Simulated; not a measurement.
# BeHg: what a guessed cell relaxes into, part 2 of 4

Where does this trial cell of BeHg go when cell and atoms are let free?

DFT PBE, scalar-relativistic, plane waves, PAW.

### Step 3. Coarse relaxation

Input file input.yaml:

```yaml
crystal:
  lattice:
    - [3.97568372, 0.0, 0.0]
    - [0.0, 3.97568372, 0.0]
    - [0.0, 0.0, 17.0]
  atoms:
    - { symbol: Be, position: [0.0, 0.0, 0.5] }
    - { symbol: Be, position: [0.5, 0.5, 0.5] }
    - { symbol: Hg, position: [0.0, 0.5, 0.41399302] }
    - { symbol: Hg, position: [0.5, 0.0, 0.58600698] }
  periodic: [true, true, false]
basis:
  ecutwfc: 420
kpoints:
  mp_grid: { grid: [4, 4, 1] }
hamiltonian:
  xc: pbe
scf:
  occupations: { method: gaussian, width: 0.1 }
  lower_state_search: "off"
output:
  forces: true
  stress: true
  eigenvalues: true
relax:
  adjacent_minimum: "off"
  f_tol: 0.04
  max_steps: 70
  cell: { stress_2d_tol: 0.16 }
```

Started as:

```console
> dft run input.yaml --threads 1 --pin off --max-ram 2048MiB --backend cpu --events-out ev --progress --plain --runs-dir out
```

Log:

```text
Warning: crystal.periodic: the lattice vector that does not repeat stood 0.000° off the slab's normal, 17.000 Å along it as the deck builds it. The run solves the slab on a vector along the normal, 29.648 Å long, with every atom where it was (on the deck's vector they left 14.08 Å outside them, and the widest stretch free of ions among them is 1.46 Å). A fractional position that the run reports is one of the run's cell, which starts as this one, and not of the deck's: it goes into a deck with that cell's vectors. The slab on that cell runs as it stands in a deck that lists each atom with its symbol and moment, types crystal.periodic and leaves out crystal.checkpoint, crystal.saddle_side, crystal.structure_sha256, crystal.space_group, crystal.setting, crystal.reduce_to_primitive, crystal.supercell, crystal.defects and each atom's wyckoff. Where those keys changed the vectors of the plane, lay the indices of each lattice_plane and lattice_line anew on these rows. Along the normal they count this vector already. An outside_sphere can name other atoms there (type this run's as sites). In the order of the run's atom list the slab is: crystal.lattice: [[3.97568372, 0.0, 0.0], [0.0, 3.97568372, 0.0], [0.0, 0.0, 29.64847464]]; position: [0.0, 0.0, 0.2866926579936862]; position: [0.5, 0.5, 0.2866926579936862]; position: [0.0, 0.5, 0.23737751858926662]; position: [0.5, 0.0, 0.3360077973981058];
Warning: RAYON_NUM_THREADS=1 ignored (pool sized by the plan → 1); use --threads N
crystal.periodic: the lattice vector that does not repeat stood 0.000° off the slab's normal, 17.000 Å along it as the deck builds it. The run solves the slab on a vector along the normal, 29.648 Å long, with every atom where it was (on the deck's vector they left 14.08 Å outside them, and the widest stretch free of ions among them is 1.46 Å). A fractional position that the run reports is one of the run's cell, which starts as this one, and not of the deck's: it goes into a deck with that cell's vectors. The slab on that cell runs as it stands in a deck that lists each atom with its symbol and moment, types crystal.periodic and leaves out crystal.checkpoint, crystal.saddle_side, crystal.structure_sha256, crystal.space_group, crystal.setting, crystal.reduce_to_primitive, crystal.supercell, crystal.defects and each atom's wyckoff. Where those keys changed the vectors of the plane, lay the indices of each lattice_plane and lattice_line anew on these rows. Along the normal they count this vector already. An outside_sphere can name other atoms there (type this run's as sites). In the order of the run's atom list the slab is: crystal.lattice: [[3.97568372, 0.0, 0.0], [0.0, 3.97568372, 0.0], [0.0, 0.0, 29.64847464]]; position: [0.0, 0.0, 0.2866926579936862]; position: [0.5, 0.5, 0.2866926579936862]; position: [0.0, 0.5, 0.23737751858926662]; position: [0.5, 0.0, 0.3360077973981058];
Engine: dft, x86_64-unknown-linux-gnu
[... 4 set-up lines as earlier in the session ...]
  parameter kappa = 0.804
  parameter beta = 0.06672455060314922
  exchange = pbe_x(kappa = kappa, mu = beta*pi^2/3)
  correlation = pbe_c(beta = beta)
Crystal: 4 atoms, lattice volume = 468.626 Å³
Basis set: ecut = 420 eV, 9179 PW (Γ), exchange–correlation on 54×54×400 points (8 copies of the dense FFT grid, shifted against one another)
Bands: 27, of which v1, the nominal top of the filled ones, is band 22 counted from 1 (21 counted from 0)
Symmetry: 16 space group operations
Space group: P4/nmm (ITA 129), of the structure as read, at distance tolerance 7.8e-5 Å
k-points: 6 of 16
Non-local potential: Be, projectors of the file, l = 0: 2, l = 1: 2, l = 2: 1
Non-local potential: Hg, projectors of the file, l = 0: 3, l = 1: 2, l = 2: 2, l = 3: 1
PAW form: soft (Blöchl's): semilocal exchange-correlation on the pseudo side does not see the compensation charge
PAW one-centre angular grid: Be, 110 points (default); XC on 64 Gauss nodes
PAW one-centre angular grid: Hg, 590 points (default); XC on 64 Gauss nodes
Initial density: superposition of atomic densities (neutral atoms: chi_scale 0, normalization atom), corrected by the library's trained network
Initial wavefunctions: pseudopotential atomic-orbital guess
Functional: x = pbe(κ = 0.804, μ = 0.2195149727645171), c = pbe(β = 0.06672455060314922)
SCF iter   1: F=—  HF=-27809.072205 eV  |F-HF|=—  |Δ(HF+E_count)|=         —  Δρ=2.12e-3  dr2=8.70e-2  ethr=1.77e-3  ⟨swp⟩=15.7  Hψ=1275  notcnv=0
preconditioner: auto → LDOS  [insulator: Δε(μ)=0.212 eV  Ē_g=8.767 eV  σ=0.100 eV  W_gap=0.54  n_scr=52 (ndim 8)  ℏωp=9.1 eV  f_vac=0.772  D(μ)=1.91/eV (n_scr^D=8)  ε∞_Penn≈2.1  β→1.0]
SCF iter   2: F=—  HF=-27809.068635 eV  |F-HF|=—  |Δ(HF+E_count)|=   3.57e-3  Δρ=2.25e-3  dr2=2.93e-2  ethr=1.98e-4  ⟨swp⟩=3.5  Hψ=414  notcnv=0  defer=2
SCF iter   3: F=—  HF=-27809.062559 eV  |F-HF|=—  |Δ(HF+E_count)|=   6.08e-3  Δρ=6.59e-4  dr2=8.74e-3  ethr=6.66e-5  ⟨swp⟩=2.5  Hψ=310  notcnv=0  defer=2
SCF iter   4: F=—  HF=-27809.061127 eV  |F-HF|=—  |Δ(HF+E_count)|=   1.43e-3  Δρ=2.26e-4  dr2=1.35e-3  ethr=1.99e-5  ⟨swp⟩=2.5  Hψ=258  notcnv=0  defer=2
SCF iter   5: F=—  HF=-27809.060905 eV  |F-HF|=—  |Δ(HF+E_count)|=   2.21e-4  Δρ=8.78e-5  dr2=5.42e-5  ethr=3.06e-6  ⟨swp⟩=2.8  Hψ=249  notcnv=0  defer=2
SCF iter   6: F=—  HF=-27809.060894 eV  |F-HF|=—  |Δ(HF+E_count)|=   1.09e-5  Δρ=1.79e-5  dr2=3.28e-6  ethr=1.23e-7  ⟨swp⟩=3.5  Hψ=357  notcnv=0  defer=2
SCF iter   7: F=—  HF=-27809.060896 eV  |F-HF|=—  |Δ(HF+E_count)|=   1.93e-6  Δρ=6.45e-6  dr2=2.08e-7  ethr=7.46e-9  ⟨swp⟩=2.8  Hψ=285  notcnv=0  defer=2
SCF iter   8: F=-27809.060897 eV  HF=-27809.060897 eV  |F-HF|=7.14e-8  |Δ(HF+E_count)|=   2.73e-7  Δρ=1.89e-6  dr2=1.62e-8  ethr=2.27e-10  ⟨swp⟩=13.8  Hψ=931  notcnv=0
SCF 1 converged in 8 iterations: F = -27809.060897 eV  dr2 = 1.62e-8
relax step   1: F+E_penalty+E_count = -27809.06089661 eV  Δ(F+E_penalty+E_count) = +0.000e0 eV  max|allowed force component| = 6.264e-2 eV/Å  Δτ_max = 0.0000 Å  P = -2.552 N/m  Ω = 468.626 Å³  fix = [c, alpha, beta]  reactions: c +0.000 N/m  (8 SCF iters, dr2 threshold 1.00e-7 eV, accepted)
Crystal: 4 atoms, lattice volume = 435.135 Å³
Basis set: ecut = 420 eV, 8475 PW (Γ), exchange–correlation on 54×54×400 points (8 copies of the dense FFT grid, shifted against one another)
Initial density: handed on by an earlier stage of this run
Initial wavefunctions: those handed on with the density
iter 1 solved again at ethr=1.88e-4 eV; its pass at ethr=3.10e-3 eV (dr2=8.27e-2 eV) is discarded
SCF iter   1: F=—  HF=-27809.274241 eV  |F-HF|=—  |Δ(HF+E_count)|=         —  Δρ=2.54e-3  dr2=8.27e-2  ethr=1.88e-4  ⟨swp⟩=2.2  Hψ=1142  notcnv=0
preconditioner: auto → LDOS  [insulator: Δε(μ)=0.249 eV  Ē_g=8.942 eV  σ=0.100 eV  W_gap=0.50  n_scr=52 (ndim 8)  ℏωp=9.4 eV  f_vac=0.763  D(μ)=1.43/eV (n_scr^D=6)  ε∞_Penn≈2.1  β→1.0]
SCF iter   2: F=—  HF=-27809.265461 eV  |F-HF|=—  |Δ(HF+E_count)|=   8.78e-3  Δρ=2.16e-3  dr2=3.50e-2  ethr=1.88e-4  ⟨swp⟩=2.5  Hψ=334  notcnv=0  defer=1
SCF iter   3: F=—  HF=-27809.256784 eV  |F-HF|=—  |Δ(HF+E_count)|=   8.68e-3  Δρ=3.98e-4  dr2=1.99e-3  ethr=7.95e-5  ⟨swp⟩=2.8  Hψ=339  notcnv=0  defer=2
SCF iter   4: F=—  HF=-27809.256772 eV  |F-HF|=—  |Δ(HF+E_count)|=   1.18e-5  Δρ=1.85e-4  dr2=2.36e-4  ethr=4.51e-6  ⟨swp⟩=2.3  Hψ=301  notcnv=0  defer=3
SCF iter   5: F=—  HF=-27809.256712 eV  |F-HF|=—  |Δ(HF+E_count)|=   5.99e-5  Δρ=6.12e-5  dr2=1.77e-5  ethr=5.37e-7  ⟨swp⟩=3.2  Hψ=321  notcnv=0  defer=3
SCF iter   6: F=—  HF=-27809.256718 eV  |F-HF|=—  |Δ(HF+E_count)|=   5.31e-6  Δρ=1.55e-5  dr2=7.02e-7  ethr=4.02e-8  ⟨swp⟩=3.0  Hψ=312  notcnv=0  defer=3
iter 7 did not close the SCF: its close was put off until two iterations running show no level that it waits for move by more than its bar (scf_convergence_deferred on its scf_iter line)
SCF iter   7: F=-27809.256718 eV  HF=-27809.256718 eV  |F-HF|=1.33e-7  |Δ(HF+E_count)|=   3.43e-9  Δρ=4.00e-6  dr2=8.28e-8  ethr=9.09e-10  ⟨swp⟩=12.7  Hψ=968  notcnv=0
iter 8 did not close the SCF: its close was put off until two iterations running show no level that it waits for move by more than its bar (scf_convergence_deferred on its scf_iter line)
SCF iter   8: F=-27809.256718 eV  HF=-27809.256718 eV  |F-HF|=5.80e-9  |Δ(HF+E_count)|=   1.60e-7  Δρ=9.54e-7  dr2=2.76e-9  ethr=1.88e-10  ⟨swp⟩=4.0  Hψ=621  notcnv=0
SCF iter   9: F=-27809.256718 eV  HF=-27809.256718 eV  |F-HF|=5.09e-10  |Δ(HF+E_count)|=   6.34e-9  Δρ=1.30e-7  dr2=7.19e-11  ethr=6.27e-12  ⟨swp⟩=3.2  Hψ=610  notcnv=0
SCF 2 converged in 9 iterations: F = -27809.256718 eV  dr2 = 7.19e-11
relax step   2: F+E_penalty+E_count = -27809.25671781 eV  Δ(F+E_penalty+E_count) = -1.958e-1 eV  max|allowed force component| = 9.835e-2 eV/Å  Δτ_max = 0.0878 Å  P = -2.341 N/m  Ω = 435.135 Å³  energy of the carried Pulay correction = +1.440e-3 eV  fix = [c, alpha, beta]  reactions: c +0.000 N/m  (9 SCF iters, dr2 threshold 4.00e-7 eV, accepted)
Crystal: 4 atoms, lattice volume = 392.221 Å³
Basis set: ecut = 420 eV, 7595 PW (Γ), exchange–correlation on 54×54×400 points (8 copies of the dense FFT grid, shifted against one another)
iter 1 solved again at ethr=4.44e-4 eV; its pass at ethr=3.10e-3 eV (dr2=1.95e-1 eV) is discarded
SCF iter   1: F=—  HF=-27809.521549 eV  |F-HF|=—  |Δ(HF+E_count)|=         —  Δρ=3.82e-3  dr2=1.95e-1  ethr=4.44e-4  ⟨swp⟩=1.8  Hψ=1243  notcnv=0
preconditioner: auto → LDOS  [insulator: Δε(μ)=0.378 eV  Ē_g=8.989 eV  σ=0.100 eV  W_gap=0.75  n_scr=44 (ndim 8)  ℏωp=9.9 eV  f_vac=0.752  D(μ)=2.25/eV (n_scr^D=8)  ε∞_Penn≈2.2  β→1.0]
SCF iter   2: F=—  HF=-27809.489726 eV  |F-HF|=—  |Δ(HF+E_count)|=   3.18e-2  Δρ=2.43e-3  dr2=2.74e-2  ethr=4.42e-4  ⟨swp⟩=2.7  Hψ=298  notcnv=0
SCF iter   3: F=—  HF=-27809.485538 eV  |F-HF|=—  |Δ(HF+E_count)|=   4.19e-3  Δρ=1.39e-3  dr2=2.10e-2  ethr=6.23e-5  ⟨swp⟩=3.0  Hψ=376  notcnv=0  defer=2
SCF iter   4: F=—  HF=-27809.481619 eV  |F-HF|=—  |Δ(HF+E_count)|=   3.92e-3  Δρ=5.00e-4  dr2=3.53e-3  ethr=4.78e-5  ⟨swp⟩=2.7  Hψ=292  notcnv=0  defer=2
SCF iter   5: F=—  HF=-27809.480921 eV  |F-HF|=—  |Δ(HF+E_count)|=   6.98e-4  Δρ=1.11e-4  dr2=9.32e-5  ethr=8.01e-6  ⟨swp⟩=3.0  Hψ=295  notcnv=0  defer=2
SCF iter   6: F=—  HF=-27809.480934 eV  |F-HF|=—  |Δ(HF+E_count)|=   1.23e-5  Δρ=2.23e-5  dr2=6.04e-6  ethr=2.12e-7  ⟨swp⟩=2.7  Hψ=324  notcnv=0  defer=2
SCF iter   7: F=—  HF=-27809.480935 eV  |F-HF|=—  |Δ(HF+E_count)|=   8.84e-7  Δρ=8.66e-6  dr2=7.00e-7  ethr=1.37e-8  ⟨swp⟩=3.7  Hψ=301  notcnv=0  defer=2
SCF iter   8: F=-27809.480935 eV  HF=-27809.480935 eV  |F-HF|=2.47e-8  |Δ(HF+E_count)|=   1.68e-7  Δρ=1.77e-6  dr2=2.77e-8  ethr=9.09e-10  ⟨swp⟩=13.3  Hψ=953  notcnv=0
SCF 3 converged in 8 iterations: F = -27809.480935 eV  dr2 = 2.77e-8
relax step   3: F+E_penalty+E_count = -27809.48093477 eV  Δ(F+E_penalty+E_count) = -2.242e-1 eV  max|allowed force component| = 1.047e-1 eV/Å  Δτ_max = 0.1314 Å  P = -1.718 N/m  Ω = 392.221 Å³  energy of the carried Pulay correction = +3.449e-3 eV  fix = [c, alpha, beta]  reactions: c +0.000 N/m  (8 SCF iters, dr2 threshold 4.00e-7 eV, accepted)
[... 12 lines left out ...]
relax step   4: F+E_penalty+E_count = -27809.82311075 eV  Δ(F+E_penalty+E_count) = -3.422e-1 eV  max|allowed force component| = 3.950e-1 eV/Å  Δτ_max = 0.1476 Å  P = -2.836 N/m  Ω = 351.500 Å³  energy of the carried Pulay correction = +5.551e-3 eV  fix = [c, alpha, beta]  reactions: c +0.000 N/m  (7 SCF iters, dr2 threshold 4.00e-7 eV, accepted)
[... 16 lines left out ...]
relax step   5: F+E_penalty+E_count = -27810.12510754 eV  Δ(F+E_penalty+E_count) = -3.020e-1 eV  max|allowed force component| = 4.695e-2 eV/Å  Δτ_max = 0.1945 Å  P = -3.038 N/m  Ω = 319.362 Å³  energy of the carried Pulay correction = +7.364e-3 eV  fix = [c, alpha, beta]  reactions: c +0.000 N/m  (9 SCF iters, dr2 threshold 4.00e-7 eV, accepted)
[... 14 lines left out ...]
relax step   6: F+E_penalty+E_count = -27810.19662941 eV  Δ(F+E_penalty+E_count) = -7.152e-2 eV  max|allowed force component| = 3.354e-2 eV/Å  Δτ_max = 0.0897 Å  P = +1.914 N/m  Ω = 282.747 Å³  energy of the carried Pulay correction = +9.617e-3 eV  fix = [c, alpha, beta]  reactions: c +0.000 N/m  (9 SCF iters, dr2 threshold 4.00e-7 eV, accepted)
[... 15 lines left out ...]
relax step   7: F+E_penalty+E_count = -27810.21742677 eV  Δ(F+E_penalty+E_count) = -2.080e-2 eV  max|allowed force component| = 8.655e-4 eV/Å  Δτ_max = 0.0346 Å  P = -0.353 N/m  Ω = 296.158 Å³  energy of the carried Pulay correction = +8.767e-3 eV  fix = [c, alpha, beta]  reactions: c +0.000 N/m  (8 SCF iters, dr2 threshold 4.00e-7 eV, accepted)
[... 9 lines left out ...]
relax step   8: F+E_penalty+E_count = -27810.21841845 eV  Δ(F+E_penalty+E_count) = -9.917e-4 eV  max|allowed force component| = 6.020e-4 eV/Å  Δτ_max = 0.0040 Å  P = -0.030 N/m  Ω = 294.051 Å³  energy of the carried Pulay correction = +8.898e-3 eV  fix = [c, alpha, beta]  reactions: c +0.000 N/m  (5 SCF iters, dr2 threshold 1.87e-7 eV, accepted)
Basis set: ecut = 420 eV, 5795 PW (Γ), exchange–correlation on 48×48×400 points (8 copies of the dense FFT grid, shifted against one another)
Initial wavefunctions: pseudopotential atomic-orbital guess (no wavefunctions were taken with the density)
iter 1 solved again at ethr=2.32e-6 eV; its pass at ethr=3.10e-3 eV (dr2=1.02e-3 eV) is discarded
SCF iter   1: F=—  HF=-27810.214611 eV  |F-HF|=—  |Δ(HF+E_count)|=         —  Δρ=2.40e-4  dr2=2.43e-5  ethr=2.32e-6  ⟨swp⟩=4.7  Hψ=1911  notcnv=0
preconditioner: auto → Resta (q_TF=auto, 1.988 Å⁻¹)  ε∞=2.5  [insulator: Δε(μ)=0.890 eV  Ē_g=9.215 eV  σ=0.100 eV  W_gap=1.00  n_scr=18 (ndim 8)  ℏωp=11.5 eV  f_vac=0.722  D(μ)=0.00/eV (n_scr^D=0)  ε∞_Penn≈2.5  vacuum switching on, ρ_ref=6.2e-3 e/Å³]
SCF iter   2: F=—  HF=-27810.214522 eV  |F-HF|=—  |Δ(HF+E_count)|=   8.97e-5  Δρ=1.18e-4  dr2=5.57e-6  ethr=5.52e-8  ⟨swp⟩=3.2  Hψ=360  notcnv=0
SCF iter   3: F=—  HF=-27810.214581 eV  |F-HF|=—  |Δ(HF+E_count)|=   5.99e-5  Δρ=2.33e-5  dr2=6.50e-7  ethr=1.27e-8  ⟨swp⟩=2.8  Hψ=339  notcnv=0
SCF iter   4: F=—  HF=-27810.214515 eV  |F-HF|=—  |Δ(HF+E_count)|=   6.68e-5  Δρ=3.95e-6  dr2=8.30e-8  ethr=1.48e-9  ⟨swp⟩=3.0  Hψ=347  notcnv=0
SCF iter   5: F=—  HF=-27810.214515 eV  |F-HF|=—  |Δ(HF+E_count)|=   6.79e-9  Δρ=2.08e-6  dr2=3.64e-9  ethr=1.89e-10  ⟨swp⟩=3.2  Hψ=318  notcnv=0
SCF iter   6: F=—  HF=-27810.214515 eV  |F-HF|=—  |Δ(HF+E_count)|=   5.35e-9  Δρ=3.20e-7  dr2=4.40e-10  ethr=8.28e-12  ⟨swp⟩=3.7  Hψ=403  notcnv=0
SCF iter   7: F=-27810.214515 eV  HF=-27810.214515 eV  |F-HF|=7.28e-11  |Δ(HF+E_count)|=  5.46e-11  Δρ=7.36e-8  dr2=2.23e-11  ethr=1.00e-12  ⟨swp⟩=10.3  Hψ=867  notcnv=0
SCF 9 converged in 7 iterations: F = -27810.214515 eV  dr2 = 2.23e-11
relax step   9: F+E_penalty+E_count = -27810.21451460 eV  Δ(F+E_penalty+E_count) = +3.904e-3 eV  max|allowed force component| = 5.997e-4 eV/Å  Δτ_max = 0.0000 Å  P = -0.057 N/m  Ω = 294.051 Å³  fix = [c, alpha, beta]  reactions: c +0.000 N/m  stress off target by 5.71e-2 N/m on what of the cell is left free  SCF on the basis re-selected at this cell (its energy is not comparable with the rows above)  (7 SCF iters)
basis re-selected at this cell: Δ(F+E_penalty+E_count) = +3.904e-3 eV, ΔP = -0.027 N/m vs the last step (what re-selecting the basis moved, of the pressure what is left beyond the Pulay correction that the steps carried, after the strain that the cell walked since its last selection, with what the two solves' SCF thresholds leave and, on support functions, any second-order correction that the steps lacked; it is no measure of the basis error at this ecutwfc). The dense FFT grid was sized anew with the basis: this SCF ran on 24×24×200 points, the steps before it on 27×27×200, so part of this shift can come from that change (see relax.cell in the input reference). This SCF's stress stands 5.71e-2 N/m from its target on what of the cell is left free (relax.cell.stress_2d_tol is 1.60e-1 N/m) and its largest allowed force component is 6.00e-4 eV/Å (relax.f_tol is 4.00e-2 eV/Å): within both
SCF converged after 7 iterations
Free energy (F): -27810.214515 eV
Harris-Foulkes:  -27810.214515 eV  (|F-HF|=7.28e-11)
Internal energy: -27810.214515 eV  (E = F + TS)
E sigma→0 (E₀):  -27810.214515 eV
Fermi energy:    -4.295572 eV
--- Per-component energies (eV) ---
  E_band       = -1588.339789
  E_kinetic    = 1243.797192
  E_local      = -95853.557803  (includes V_loc(G=0)·N_el)
  E_nonlocal   = 152.552658
  E_hartree    = 47158.859006
  E_xc         = -478.412322
  E_vxc        = -563.564694  (∫ρ·V_xc dr)
  E_paw        = -20007.236517  (= ΣΔE_a)
  E_vpaw       = -885.286639  (= ΣTr[D̂ρ^β])
  E_aug_tail   = 0.001897  (compensation charges beyond the density's cutoff)
  E_ewald      = 39973.781375
  E_smearing   = -0.000000  (= −TS)
  E_closure    = -0.000000  (closes the sum)
  Σ components = -27810.214515   (vs F -27810.214515, Δ=0.00e0)
--- Forces (eV/Å), atoms counted from 1 ---
  atom   1  Be     0.00000000     0.00000000    -0.00000000
  atom   2  Be     0.00000000     0.00000000     0.00000000
  atom   3  Hg    -0.00000000     0.00000000    -0.00059967
  atom   4  Hg    -0.00000000     0.00000000     0.00059967
  max |Σ_I F_I| component: 6.14e-22 eV/Å
--- 2D stress c σ (N/m, compression-positive) ---
       -0.057092      -0.000000      -0.000000
       -0.000000      -0.057092      -0.000000
        0.000000       0.000000       0.000000
  P = ½ c Tr σ = -0.0571 N/m
--- Band table (eV; the first three rows and the last of 6) ---
  k-point 0: bands = ["-119.5254", "-119.5254", "-67.9927", "-67.9926", "-67.9346", "-67.9346", "-67.9346", "-67.9346", "-13.6854", "-12.3415", "-12.3303", "-12.3139", "-12.0940", "-11.3222", "-11.2382", "-11.2382", "-11.1381", "-11.1381", "-10.7289", "-10.7264", "-7.4396", "-5.0512", "-2.2455", "-2.2455", "-0.8020 (-0.8054°)", "-0.2387", "0.6519"]
  k-point 1: bands = ["-119.5251", "-119.5251", "-67.9917", "-67.9917", "-67.9472", "-67.9472", "-67.9338", "-67.9338", "-13.0978", "-12.2208", "-12.1772", "-11.8137", "-11.5917", "-11.5446", "-11.1882", "-11.1845", "-11.1119", "-10.9740", "-10.9704", "-10.5505", "-6.5775", "-5.2973", "-3.7454", "-1.3477", "-1.1039", "0.1487", "0.6780"]
  k-point 2: bands = ["-119.5248", "-119.5248", "-67.9908", "-67.9908", "-67.9597", "-67.9597", "-67.9329", "-67.9329", "-12.3423", "-12.3423", "-12.1143", "-12.1143", "-11.5635", "-11.5635", "-11.2076", "-11.2076", "-11.1016", "-11.1016", "-8.9603", "-8.9603", "-6.5919", "-6.5919", "-3.8469", "-3.8469", "-0.2480", "-0.2480", "1.2640"]
  k-point 5: bands = ["-119.5243", "-119.5243", "-67.9889", "-67.9889", "-67.9578", "-67.9578", "-67.9578", "-67.9578", "-12.1033", "-12.1033", "-11.9306", "-11.9306", "-11.8298", "-11.8298", "-11.4616", "-11.4616", "-10.2949", "-10.2949", "-7.3054", "-7.3054", "-4.7367", "-4.7367", "-3.5034", "-3.5034", "-2.7958", "-2.7958", "1.2606"]
  ° read free of the cell's end (the report's vacuum.weakly_bound_levels)
--- Relaxed structure (8 steps of the walk, 8 accepted, 1 SCFs on fresh bases) ---
  F+E_penalty+E_count = -27810.21451460 eV   max|allowed force component| = 5.997e-4 eV/Å   (the final SCF, on the basis selected at the relaxed cell)
  cell:  # Å, volume = 294.0510 Å³
    - [3.149271870204702, 2.464432827797782e-34, 0.0]
    - [2.464432827797782e-34, 3.149271870204702, 0.0]
    - [0.0, 0.0, 29.64847464]
  atoms:
    - { symbol: Be, position: [-1.4002327722229302e-33, 2.719877458766821e-35, 0.2866926579936862] }
    - { symbol: Be, position: [0.49999999999999994, 0.49999999999999994, 0.2866926579936862] }
    - { symbol: Hg, position: [1.0219276509115952e-33, 0.49999999999999994, 0.2164526457463626] }
    - { symbol: Hg, position: [0.49999999999999994, 1.343617690604855e-34, 0.35693267024100994] }
```

Run time: 39 s. Hardware: 1 thread of Intel Xeon 6975P-C (Granite Rapids), shared host; peak memory 0.62 GiB.

Step by step:

```csv
step,energy from step 1 (eV/cell),largest force component (eV/Å),area (Å²)
1,0.0000,0.0626,15.806
2,-0.1958,0.0983,14.676
3,-0.4200,0.1047,13.229
4,-0.7622,0.3950,11.856
5,-1.0642,0.0469,10.772
6,-1.1357,0.0335,9.537
7,-1.1565,0.0009,9.989
8,-1.1575,0.0006,9.918
9,-1.1536,0.0006,9.918
```

Step 1 is the start. The plane-wave basis is chosen anew at step 9, where the geometry repeats and the energy can jump. The program itself set the box along c to 29.6 Å, to cut off the images.

```csv
,before,after
a (Å),3.976,3.149
b (Å),3.976,3.149
γ (°),90.0,90.0
area (Å²/atom),3.95,2.48
thickness between outermost nuclei (Å),2.92,4.17
shortest distance (Å),2.468,2.227
layer group,p4/nmm (No. 64),p4/nmm (No. 64)
```

### Step 4. Another rough relaxation

The end of the coarse run is the new start.

Input file input.yaml:

```yaml
crystal:
  lattice:
    - [3.1492718702, 0.0, 0.0]
    - [0.0, 3.1492718702, 0.0]
    - [0.0, 0.0, 29.64847464]
  atoms:
    - { symbol: Be, position: [0.0, 0.0, 0.286692658] }
    - { symbol: Be, position: [0.5, 0.5, 0.286692658] }
    - { symbol: Hg, position: [0.0, 0.5, 0.2164526457] }
    - { symbol: Hg, position: [0.5, 0.0, 0.3569326702] }
  periodic: [true, true, false]
basis:
  ecutwfc: 420
kpoints:
  mp_grid: { grid: [6, 6, 1] }
hamiltonian:
  xc: pbe
scf:
  occupations: { method: gaussian, width: 0.1 }
  lower_state_search: "off"
output:
  forces: true
  stress: true
  eigenvalues: true
relax:
  adjacent_minimum: "off"
  f_tol: 0.04
  max_steps: 70
  cell: { stress_2d_tol: 0.16 }
```

Started as:

```console
> dft run input.yaml --threads 1 --pin off --max-ram 2048MiB --backend cpu --events-out ev --progress --plain --runs-dir out
```

Log, shortened:

```text
[...]
relax step   6: F+E_penalty+E_count = -27810.38512237 eV  Δ(F+E_penalty+E_count) = +1.974e-3 eV  max|allowed force component| = 1.907e-2 eV/Å  Δτ_max = 0.0000 Å  P = -0.073 N/m  Ω = 284.898 Å³  fix = [c, alpha, beta]  reactions: c +0.000 N/m  stress off target by 7.33e-2 N/m on what of [...]
SCF converged after 6 iterations
Free energy (F): -27810.385122 eV
[...]
E sigma→0 (E₀):  -27810.381956 eV
[...]
    - [-7.103899071394066e-34, 2.9777542957590937, 0.0]
    - [0.0, 0.0, 32.13003688762966]
  atoms:
    - { symbol: Be, position: [-1.8728648074170033e-34, 8.313226441085678e-35, 0.2645499608099907] }
    - { symbol: Be, position: [0.49999999999999994, 0.49999999999999994, 0.2645499608099907] }
    - { symbol: Hg, position: [3.392178605270593e-34, 0.49999999999999994, 0.18574148175892885] }
    - { symbol: Hg, position: [0.49999999999999994, -1.5575355286172015e-34, 0.34335843986105236] }
```

Wall time 25 s (1 thread of Intel Xeon 6975P-C (Granite Rapids), shared host); peak memory 0.56 GiB.

(Continued in part 3 of 4.)
